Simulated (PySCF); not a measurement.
# C2H5BN2O2: spin-spin couplings at several levels of theory, part 3 of 4

PySCF 2.14.0. Atoms count from 0. Earlier steps stand in the parts before.

### 8 Indirect couplings: CAM-B3LYP/pcJ-1

What the job is given:

```
{"job": {"kind": "j", "xc": "CAM-B3LYP", "basis": "pcJ-1"}, "charge": 0, "multiplicity": 1}
N     -2.009515     0.655937     0.586009
B     -1.373665     0.146302    -0.537404
N      0.039588    -0.208091    -0.486128
C      0.857197    -0.102071     0.587672
O      0.559256     0.293284     1.699684
C      2.296311    -0.536399     0.312269
O      2.664498    -0.930021    -0.760470
H     -2.985470     0.912452     0.592138
H     -1.501207     0.781915     1.455601
H     -1.953820    -0.018079    -1.583259
H      0.511922    -0.570686    -1.309920
H      2.962718    -0.445033     1.202580
```

Method: CAM-B3LYP/pcJ-1 indirect spin-spin coupling, non-relativistic, gas phase.

What it wrote:

```text
coarse grid: 10656 points
cycle   1  E = -363.6355929962  dE =  1.283e+00  |g| = 1.181e+00  |ddm| = 2.916e+00
cycle   2  E = -363.1442713141  dE =  4.913e-01  |g| = 2.089e+00  |ddm| = 2.181e+00
cycle   3  E = -363.9014237572  dE = -7.572e-01  |g| = 1.257e-01  |ddm| = 1.476e+00
cycle   4  E = -363.9032680960  dE = -1.844e-03  |g| = 9.045e-02  |ddm| = 1.137e-01
cycle   5  E = -363.9047275346  dE = -1.459e-03  |g| = 1.887e-02  |ddm| = 5.600e-02
cycle   6  E = -363.9047831585  dE = -5.562e-05  |g| = 1.052e-02  |ddm| = 2.030e-02
cycle   7  E = -363.9048033047  dE = -2.015e-05  |g| = 2.578e-03  |ddm| = 8.429e-03
cycle   8  E = -363.9048050525  dE = -1.748e-06  |g| = 6.559e-04  |ddm| = 4.091e-03
final grid: 104888 points
cycle   9  E = -363.9744993967  dE = -1.358e-04  |g| = 5.910e-03  |ddm| = 1.263e-02
cycle  10  E = -363.9744952659  dE =  4.131e-06  |g| = 7.455e-03  |ddm| = 6.568e-03
cycle  11  E = -363.9745048837  dE = -9.618e-06  |g| = 1.147e-03  |ddm| = 4.439e-03
cycle  12  E = -363.9745050460  dE = -1.623e-07  |g| = 6.122e-04  |ddm| = 9.551e-04
cycle  13  E = -363.9745051105  dE = -6.455e-08  |g| = 6.662e-05  |ddm| = 3.618e-04
cycle  14  E = -363.9745051118  dE = -1.219e-09  |g| = 3.541e-05  |ddm| = 8.290e-05
cycle  15  E = -363.9745051121  dE = -3.569e-10  |g| = 1.671e-05  |ddm| = 4.415e-05
converged SCF energy = -363.9745051121

Indirect spin-spin couplings (Hz)
  i      j    bonds     total        FC       PSO       DSO        SD
  0 N    1 B    1    -33.930   -36.572     3.133    -0.089    -0.402
  0 N    2 N    2     -0.008     0.185    -0.200     0.002     0.005
  0 N    3 C    3     -0.249    -0.225     0.060    -0.005    -0.080
  0 N    4 O    4      2.885     2.062     0.483     0.008     0.332
  0 N    7 H    1    -88.408   -85.095    -2.708    -0.241    -0.364
  0 N    8 H    1    -88.812   -86.165    -2.056    -0.292    -0.300
  0 N    9 H    2     -4.507    -4.907     0.310     0.102    -0.012
  0 N   10 H    3     -3.285    -3.394    -0.121     0.221     0.010
  1 B    2 N    1    -26.419   -27.857     1.710    -0.124    -0.148
  1 B    3 C    2     -0.059    -0.118     0.118    -0.022    -0.037
  1 B    4 O    3     -0.100     0.105    -0.066     0.018    -0.156
  1 B    5 C    3      2.437     2.409     0.074    -0.085     0.040
  1 B    7 H    2      3.168     4.462    -0.242    -0.905    -0.146
  1 B    8 H    2     -2.815    -1.540    -0.355    -0.764    -0.157
  1 B    9 H    1    147.563   147.367    -1.074     0.983     0.287
  1 B   10 H    2      1.557     2.207    -0.016    -0.576    -0.057
  1 B   11 H    4      0.906     0.936     0.402    -0.440     0.008
  2 N    3 C    1    -16.251   -19.971     3.824    -0.133     0.029
  2 N    4 O    2     -1.707     0.803    -3.486    -0.018     0.994
  2 N    5 C    2     -6.942    -6.605    -0.319    -0.009    -0.009
  2 N    6 O    3      1.033     0.127     0.556     0.001     0.349
  2 N    7 H    3     -3.860    -3.953    -0.105     0.211    -0.013
  2 N    8 H    3     -1.970    -2.098     0.118    -0.025     0.035
  2 N    9 H    2     -7.093    -7.290     0.189     0.010    -0.002
  2 N   10 H    1    -87.077   -84.360    -2.084    -0.428    -0.206
  2 N   11 H    3     -1.249    -1.201    -0.257     0.190     0.019
  3 C    4 O    1     29.469    13.671    15.908    -0.109         -
  3 C    5 C    1     59.677    60.088    -0.758     0.348         -
  3 C    6 O    2     -4.057    -1.824    -2.245     0.011         -
  3 C    7 H    4     -0.461    -0.339     0.301    -0.423         -
  3 C    8 H    4     -0.323     0.025    -0.558     0.210         -
  3 C    9 H    3      6.704     6.697     0.340    -0.333         -
  3 C   10 H    2      0.663     2.143    -1.283    -0.196         -
  3 C   11 H    2     26.597    26.675    -0.120     0.042         -
  4 O    5 C    2    -11.023    -7.864    -3.168     0.009         -
  4 O    7 H    5     -0.768    -0.699    -0.256     0.187         -
  4 O    8 H    5      2.472     1.954     0.932    -0.415         -
  4 O   10 H    3     -0.289    -2.312     1.595     0.428         -
  4 O   11 H    3     -0.258     0.212    -0.461    -0.009         -
  5 C    6 O    1     36.620    12.673    23.996    -0.048         -
  5 C    7 H    5      0.386     0.411     0.281    -0.305         -
  5 C    9 H    4      1.268     1.300     0.200    -0.232         -
  5 C   10 H    3      1.047     1.185    -0.328     0.189         -
  5 C   11 H    1    193.061   193.519    -1.486     1.028         -
  6 O   10 H    4      0.405     0.687     0.001    -0.282         -
  6 O   11 H    2     -4.116    -7.762     3.230     0.416         -
  7 H    8 H    2     -0.663    -1.279     6.121    -5.505         -
  7 H    9 H    3      5.531     5.850     0.396    -0.715         -
  7 H   10 H    4      1.680     1.832     2.045    -2.198         -
  8 H    9 H    3     12.162    12.452     2.653    -2.943         -
  8 H   10 H    4     -0.346    -0.196     2.089    -2.239         -
  9 H   10 H    3      4.258     4.373    -0.057    -0.059         -
  9 H   11 H    5      0.494     0.573     1.104    -1.183         -
 10 H   11 H    4      0.810     0.933     1.814    -1.937         -
```

It took 76 s on 1 thread of Arm Neoverse V1, shared host; peak memory 1.1 GiB.

This run: J(C5,H11) 193.1 Hz, J(B1,H9) 147.6 Hz, J(N0,H7) -88.6 Hz (means over like pairs).

### 9 Spin-spin couplings: BHandHLYP/pcJ-1

Settings changed since step 8:

```diff
@@ -1,2 +1,2 @@
-{"job": {"kind": "j", "xc": "CAM-B3LYP", "basis": "pcJ-1"}, "charge": 0, "multiplicity": 1}
+{"job": {"kind": "j", "xc": "BHandHLYP", "basis": "pcJ-1"}, "charge": 0, "multiplicity": 1}
 N     -2.009515     0.655937     0.586009
```

Level: BHandHLYP/pcJ-1 indirect spin-spin coupling, non-relativistic, gas phase.

What it wrote:

```text
coarse grid: 10656 points
cycle   1  E = -363.6394058701  dE =  1.295e+00  |g| = 1.086e+00  |ddm| = 2.919e+00
cycle   2  E = -363.3229080633  dE =  3.165e-01  |g| = 1.760e+00  |ddm| = 1.884e+00
cycle   3  E = -363.8716229110  dE = -5.487e-01  |g| = 9.560e-02  |ddm| = 1.266e+00
cycle   4  E = -363.8728185848  dE = -1.196e-03  |g| = 7.355e-02  |ddm| = 9.836e-02
cycle   5  E = -363.8738444590  dE = -1.026e-03  |g| = 1.424e-02  |ddm| = 4.962e-02
cycle   6  E = -363.8738806313  dE = -3.617e-05  |g| = 8.321e-03  |ddm| = 1.805e-02
cycle   7  E = -363.8738948382  dE = -1.421e-05  |g| = 2.352e-03  |ddm| = 7.356e-03
cycle   8  E = -363.8738963872  dE = -1.549e-06  |g| = 6.309e-04  |ddm| = 3.849e-03
final grid: 104888 points
cycle   9  E = -363.9186758774  dE = -6.131e-05  |g| = 3.900e-03  |ddm| = 1.116e-02
cycle  10  E = -363.9186746916  dE =  1.186e-06  |g| = 4.724e-03  |ddm| = 4.608e-03
cycle  11  E = -363.9186787032  dE = -4.012e-06  |g| = 6.437e-04  |ddm| = 2.877e-03
cycle  12  E = -363.9186787628  dE = -5.954e-08  |g| = 3.050e-04  |ddm| = 5.402e-04
cycle  13  E = -363.9186787803  dE = -1.752e-08  |g| = 4.949e-05  |ddm| = 2.126e-04
cycle  14  E = -363.9186787810  dE = -6.680e-10  |g| = 2.172e-05  |ddm| = 5.670e-05
converged SCF energy = -363.9186787810

Indirect spin-spin couplings (Hz)
  i      j    bonds     total        FC       PSO       DSO        SD
  0 N    1 B    1    -37.894   -40.447     3.034    -0.089    -0.392
  0 N    2 N    2      0.046     0.232    -0.194     0.002     0.007
  0 N    3 C    3     -0.214    -0.210     0.061    -0.005    -0.060
  0 N    4 O    4      3.074     2.308     0.446     0.008     0.312
  0 N    7 H    1    -95.773   -92.460    -2.714    -0.239    -0.360
  0 N    8 H    1    -96.232   -93.590    -2.057    -0.290    -0.295
  0 N    9 H    2     -4.232    -4.623     0.301     0.103    -0.013
  0 N   10 H    3     -3.348    -3.454    -0.126     0.222     0.010
  1 B    2 N    1    -29.830   -31.233     1.671    -0.124    -0.144
  1 B    3 C    2     -0.888    -0.913     0.093    -0.022    -0.046
  1 B    4 O    3      0.132     0.314    -0.042     0.018    -0.158
  1 B    5 C    3      2.707     2.670     0.077    -0.085     0.045
  1 B    6 O    4      0.161     0.023     0.031     0.039     0.067
  1 B    7 H    2      2.112     3.359    -0.182    -0.909    -0.156
  1 B    8 H    2     -4.170    -2.939    -0.298    -0.767    -0.166
  1 B    9 H    1    157.329   157.168    -1.060     0.971     0.250
  1 B   10 H    2      0.523     1.150     0.014    -0.580    -0.060
  1 B   11 H    4      0.952     0.981     0.404    -0.440     0.007
  2 N    3 C    1    -19.426   -23.310     3.853    -0.132     0.163
  2 N    4 O    2     -0.190     2.062    -3.484    -0.018     1.251
  2 N    5 C    2     -6.652    -6.372    -0.290    -0.009     0.020
  2 N    6 O    3      1.174     0.268     0.532     0.001     0.373
  2 N    7 H    3     -4.069    -4.160    -0.109     0.211    -0.011
  2 N    8 H    3     -1.910    -2.045     0.119    -0.025     0.040
  2 N    9 H    2     -7.255    -7.450     0.188     0.011    -0.004
  2 N   10 H    1    -94.519   -91.810    -2.090    -0.424    -0.194
  2 N   11 H    3     -1.522    -1.482    -0.252     0.190     0.022
  3 C    4 O    1     23.448     7.436    16.121    -0.108         -
  3 C    5 C    1     69.633    70.034    -0.746     0.346         -
  3 C    6 O    2     -4.411    -2.133    -2.290     0.012         -
  3 C    7 H    4     -0.526    -0.403     0.300    -0.424         -
  3 C    8 H    4     -0.264     0.089    -0.563     0.210         -
  3 C    9 H    3      7.154     7.152     0.336    -0.334         -
  3 C   10 H    2     -0.892     0.573    -1.263    -0.201         -
  3 C   11 H    2     27.041    27.133    -0.131     0.039         -
  4 O    5 C    2    -11.356    -8.390    -2.975     0.009         -
  4 O    7 H    5     -0.752    -0.702    -0.238     0.188         -
  4 O    8 H    5      2.990     2.488     0.918    -0.415         -
  4 O   10 H    3     -0.075    -2.084     1.580     0.429         -
  4 O   11 H    3     -0.148     0.281    -0.422    -0.007         -
  5 C    6 O    1     28.443     4.835    23.655    -0.047         -
  5 C    7 H    5      0.370     0.395     0.281    -0.306         -
  5 C    9 H    4      1.322     1.355     0.199    -0.232         -
  5 C   10 H    3      1.116     1.285    -0.357     0.188         -
  5 C   11 H    1    209.661   210.113    -1.462     1.010         -
  6 O   10 H    4      0.784     1.039     0.027    -0.282         -
  6 O   11 H    2     -3.497    -7.118     3.203     0.418         -
  7 H    8 H    2     -3.035    -3.651     6.147    -5.531         -
  7 H    9 H    3      5.602     5.919     0.406    -0.722         -
  7 H   10 H    4      1.833     1.984     2.051    -2.203         -
  8 H    9 H    3     12.958    13.244     2.662    -2.949         -
  8 H   10 H    4     -0.395    -0.244     2.095    -2.245         -
  9 H   10 H    3      4.222     4.339    -0.050    -0.067         -
  9 H   11 H    5      0.530     0.610     1.104    -1.185         -
 10 H   11 H    4      0.696     0.827     1.809    -1.941         -
```

Run time: 51 s. Hardware: 1 thread of Arm Neoverse V1, shared host; peak memory 1 GiB.

This run: J(C5,H11) 209.7 Hz, J(B1,H9) 157.3 Hz, J(N0,H7) -96.0 Hz (means over like pairs).

### 10 J couplings: B3LYP/pcJ-0

Settings changed since step 9:

```diff
@@ -1,2 +1,2 @@
-{"job": {"kind": "j", "xc": "BHandHLYP", "basis": "pcJ-1"}, "charge": 0, "multiplicity": 1}
+{"job": {"kind": "j", "xc": "B3LYP", "basis": "pcJ-0"}, "charge": 0, "multiplicity": 1}
 N     -2.009515     0.655937     0.586009
```

With the program's defaults for keys left out, this is: B3LYP/pcJ-0 indirect spin-spin coupling, non-relativistic, gas phase.

What it wrote:

```text
coarse grid: 10656 points
cycle   1  E = -363.1722829635  dE =  8.739e-01  |g| = 1.211e+00  |ddm| = 3.872e+00
cycle   2  E = -361.9966299479  dE =  1.176e+00  |g| = 2.718e+00  |ddm| = 3.363e+00
cycle   3  E = -363.4581950572  dE = -1.462e+00  |g| = 2.493e-01  |ddm| = 2.583e+00
cycle   4  E = -363.4648231954  dE = -6.628e-03  |g| = 1.904e-01  |ddm| = 3.498e-01
cycle   5  E = -363.4713649423  dE = -6.542e-03  |g| = 6.355e-02  |ddm| = 1.685e-01
cycle   6  E = -363.4721015466  dE = -7.366e-04  |g| = 1.877e-02  |ddm| = 5.494e-02
cycle   7  E = -363.4721735959  dE = -7.205e-05  |g| = 3.785e-03  |ddm| = 1.630e-02
cycle   8  E = -363.4721763729  dE = -2.777e-06  |g| = 7.513e-04  |ddm| = 3.513e-03
final grid: 104888 points
cycle   9  E = -363.4285686288  dE = -9.430e-05  |g| = 5.732e-03  |ddm| = 1.280e-02
cycle  10  E = -363.4285613902  dE =  7.239e-06  |g| = 7.444e-03  |ddm| = 9.117e-03
cycle  11  E = -363.4285713929  dE = -1.000e-05  |g| = 2.686e-03  |ddm| = 7.637e-03
cycle  12  E = -363.4285725802  dE = -1.187e-06  |g| = 1.008e-03  |ddm| = 2.652e-03
cycle  13  E = -363.4285727638  dE = -1.835e-07  |g| = 1.796e-04  |ddm| = 8.048e-04
cycle  14  E = -363.4285727694  dE = -5.658e-09  |g| = 6.122e-05  |ddm| = 1.658e-04
cycle  15  E = -363.4285727702  dE = -7.459e-10  |g| = 8.038e-06  |ddm| = 5.175e-05
converged SCF energy = -363.4285727702

Indirect spin-spin couplings (Hz)
  i      j    bonds     total        FC       PSO       DSO        SD
  0 N    1 B    1    -24.771   -27.509     3.259    -0.097    -0.423
  0 N    2 N    2     -0.363    -0.156    -0.200     0.002    -0.008
  0 N    3 C    3     -0.164    -0.153     0.068    -0.005    -0.074
  0 N    4 O    4      3.013     1.858     0.648     0.008     0.499
  0 N    7 H    1    -73.120   -70.226    -2.440    -0.331    -0.123
  0 N    8 H    1    -74.773   -72.484    -1.835    -0.377    -0.077
  0 N    9 H    2     -2.872    -3.367     0.399     0.094     0.002
  0 N   10 H    3     -2.835    -3.047    -0.023     0.214     0.021
  1 B    2 N    1    -19.200   -20.658     1.718    -0.128    -0.133
  1 B    3 C    2     -1.671    -1.707     0.092    -0.018    -0.038
  1 B    4 O    3     -0.053     0.104    -0.060     0.015    -0.111
  1 B    5 C    3      2.171     2.180     0.038    -0.084     0.037
  1 B    7 H    2      1.877     3.518    -0.663    -0.849    -0.128
  1 B    8 H    2     -3.354    -1.790    -0.723    -0.706    -0.135
  1 B    9 H    1    140.621   140.314    -0.877     1.064     0.120
  1 B   10 H    2      0.211     1.024    -0.260    -0.531    -0.023
  1 B   11 H    4      0.605     0.790     0.239    -0.431     0.007
  2 N    3 C    1     -6.372   -10.137     3.850    -0.141     0.057
  2 N    4 O    2     -3.839    -0.825    -4.164    -0.015     1.164
  2 N    5 C    2     -4.562    -4.171    -0.360    -0.011    -0.020
  2 N    6 O    3      0.855    -0.284     0.751     0.003     0.385
  2 N    7 H    3     -3.393    -3.581    -0.017     0.205    -0.000
  2 N    8 H    3     -1.992    -2.161     0.155    -0.027     0.041
  2 N    9 H    2     -5.524    -5.715     0.189     0.005    -0.004
  2 N   10 H    1    -73.242   -70.819    -1.917    -0.512     0.006
  2 N   11 H    3     -1.184    -1.183    -0.193     0.183     0.009
  3 C    4 O    1     55.257    38.265    17.134    -0.143         -
  3 C    5 C    1     43.635    44.337    -1.051     0.350         -
  3 C    6 O    2     -2.744    -0.438    -2.312     0.006         -
  3 C    7 H    4     -0.589    -0.314     0.134    -0.409         -
  3 C    8 H    4     -0.379    -0.134    -0.457     0.212         -
  3 C    9 H    3      6.336     6.451     0.208    -0.324         -
  3 C   10 H    2      0.679     2.197    -1.366    -0.153         -
  3 C   11 H    2     22.565    22.672    -0.168     0.061         -
  4 O    5 C    2     -6.163    -2.309    -3.857     0.004         -
  4 O    7 H    5     -0.439    -0.419    -0.201     0.181         -
  4 O    8 H    5      1.778     1.488     0.684    -0.394         -
  4 O   10 H    3      0.979    -1.310     1.886     0.403         -
  4 O   11 H    3     -0.647     0.003    -0.627    -0.022         -
  5 C    6 O    1     61.821    35.668    26.236    -0.084         -
  5 C    7 H    5      0.188     0.339     0.149    -0.300         -
  5 C    9 H    4      1.087     1.211     0.103    -0.227         -
  5 C   10 H    3      0.515     0.651    -0.338     0.202         -
  5 C   11 H    1    172.570   172.667    -1.218     1.121         -
  6 O    8 H    6      0.185     0.032     0.029     0.124         -
  6 O   10 H    4      0.177     0.531    -0.076    -0.278         -
  6 O   11 H    2     -0.629    -5.120     4.123     0.368         -
  7 H    8 H    2     -1.483     0.183     3.411    -5.077         -
  7 H    9 H    3      5.100     5.698     0.046    -0.643         -
  7 H   10 H    4      0.721     1.694     1.155    -2.129         -
  7 H   11 H    6     -0.549    -0.033     0.624    -1.139         -
  8 H    9 H    3     10.986    12.392     1.431    -2.837         -
  8 H   10 H    4     -1.240    -0.205     1.132    -2.168         -
  8 H   11 H    6     -0.255     0.008     0.364    -0.626         -
  9 H   10 H    3      4.032     4.174    -0.150     0.008         -
```

Wall time 14 s (1 thread of Arm Neoverse V1, shared host); peak memory 0.63 GiB.

This run: J(C5,H11) 172.6 Hz, J(B1,H9) 140.6 Hz, J(N0,H7) -73.9 Hz (means over like pairs).

(Part 3 of 4 ends here.)
